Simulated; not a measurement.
# 40-atom supercell of perovskite KTaO3

Wanted: energy, pressure and frontier levels of the defect-free cell (PBEsol, HSE06 and r²SCAN).

Method: density functional theory, PAW datasets, plane waves.

## Step 1: The starting cell

40 atoms (8 K, 8 Ta, 24 O); a = 7.971 Å, b = 7.971 Å, c = 7.971 Å, α = 90.00°, β = 90.00°, γ = 90.00°.

Steps to follow: (2) PBEsol cell relaxation at the single k point (¼, ¼, ¼), on 1 × NVIDIA H100 80GB HBM3 with 2 threads of AMD EPYC 7R13; (3) HSE06 single point at the Γ point alone, on 1 × NVIDIA H100 80GB HBM3 with 2 threads of AMD EPYC 7R13; (4) r²SCAN single point at the Γ point alone, on 2 threads of AMD EPYC 7R13.

## Step 2: PBEsol relaxation of the cell and the positions

in.yaml

```yaml
crystal:
  lattice:
    - [7.970878, 0.000000, 0.000000]
    - [0.000000, 7.970878, 0.000000]
    - [0.000000, 0.000000, 7.970878]
  atoms:
    - { symbol: K, position: [0.000000, 0.000000, 0.000000] }
    - { symbol: K, position: [0.000000, 0.000000, 0.500000] }
    - { symbol: K, position: [0.000000, 0.500000, 0.000000] }
    - { symbol: K, position: [0.000000, 0.500000, 0.500000] }
    - { symbol: K, position: [0.500000, 0.000000, 0.000000] }
    - { symbol: K, position: [0.500000, 0.000000, 0.500000] }
    - { symbol: K, position: [0.500000, 0.500000, 0.000000] }
    - { symbol: K, position: [0.500000, 0.500000, 0.500000] }
    - { symbol: Ta, position: [0.250000, 0.250000, 0.250000] }
    - { symbol: Ta, position: [0.250000, 0.250000, 0.750000] }
    - { symbol: Ta, position: [0.250000, 0.750000, 0.250000] }
    - { symbol: Ta, position: [0.250000, 0.750000, 0.750000] }
    - { symbol: Ta, position: [0.750000, 0.250000, 0.250000] }
    - { symbol: Ta, position: [0.750000, 0.250000, 0.750000] }
    - { symbol: Ta, position: [0.750000, 0.750000, 0.250000] }
    - { symbol: Ta, position: [0.750000, 0.750000, 0.750000] }
    - { symbol: O, position: [0.250000, 0.250000, 0.000000] }
    - { symbol: O, position: [0.250000, 0.250000, 0.500000] }
    - { symbol: O, position: [0.250000, 0.750000, 0.000000] }
    - { symbol: O, position: [0.250000, 0.750000, 0.500000] }
    - { symbol: O, position: [0.750000, 0.250000, 0.000000] }
    - { symbol: O, position: [0.750000, 0.250000, 0.500000] }
    - { symbol: O, position: [0.750000, 0.750000, 0.000000] }
    - { symbol: O, position: [0.750000, 0.750000, 0.500000] }
    - { symbol: O, position: [0.000000, 0.250000, 0.250000] }
    - { symbol: O, position: [0.000000, 0.250000, 0.750000] }
    - { symbol: O, position: [0.000000, 0.750000, 0.250000] }
    - { symbol: O, position: [0.000000, 0.750000, 0.750000] }
    - { symbol: O, position: [0.500000, 0.250000, 0.250000] }
    - { symbol: O, position: [0.500000, 0.250000, 0.750000] }
    - { symbol: O, position: [0.500000, 0.750000, 0.250000] }
    - { symbol: O, position: [0.500000, 0.750000, 0.750000] }
    - { symbol: O, position: [0.250000, 0.000000, 0.250000] }
    - { symbol: O, position: [0.250000, 0.000000, 0.750000] }
    - { symbol: O, position: [0.250000, 0.500000, 0.250000] }
    - { symbol: O, position: [0.250000, 0.500000, 0.750000] }
    - { symbol: O, position: [0.750000, 0.000000, 0.250000] }
    - { symbol: O, position: [0.750000, 0.000000, 0.750000] }
    - { symbol: O, position: [0.750000, 0.500000, 0.250000] }
    - { symbol: O, position: [0.750000, 0.500000, 0.750000] }
  symmetry: { detect: false }
kpoints:
  mp_grid: { grid: [1, 1, 1], shift: [0.25, 0.25, 0.25] }
hamiltonian:
  xc: pbesol
scf:
  occupations: { method: fermi_dirac, width: 0.01 }
relax:
  f_tol: 0.03
  max_steps: 80
  escape_saddle: false
  adjacent_minimum: "off"
  cell: { fix: [shape] }
output:
  forces: true
  eigenvalues: true
  populations: true
```

Started as:

```sh
$ dft run in.yaml --threads 2 --pin off --max-ram 20900MiB --runs-dir r --events-out ev --progress --plain --backend cuda --devices 0, --max-vram 18GiB
```

The runs that follow: HSE06 single point; r²SCAN on the same atoms.

What does the calculation give? Wanted: for each run, top filled to lowest empty; energy; pressure.

The runs gave:

```
             level                  time   k points  top filled to lowest empty (eV)  energy (eV/atom)  pressure (GPa)
PBEsol, relaxation           7.7 s (GPU)  (¼, ¼, ¼)                             3.11        -2602.2189            0.01
             HSE06            24 s (GPU)          Γ                             3.28        -2635.6338               -
            r²SCAN  12 s (2 CPU threads)          Γ                             2.30        -2639.6801               -
```

```
     quantity                                                                      value
   relaxation                                           3 recorded steps, 0.00 eV gained
largest shift                                                                     0.00 Å
 relaxed cell  a = 7.970 Å, b = 7.970 Å, c = 7.970 Å, α = 90.00°, β = 90.00°, γ = 90.00°
```

**What this shows.** The atoms kept their fractional positions, and energy and volume hardly changed. At the same k points, r²SCAN gives a spacing 0.99 eV smaller than the 3.28 eV of HSE06. Rows on different k points differ by sampling as well as by level. With one k point the spacing samples only the states that fold onto it, so it can exceed the gap over the zone.
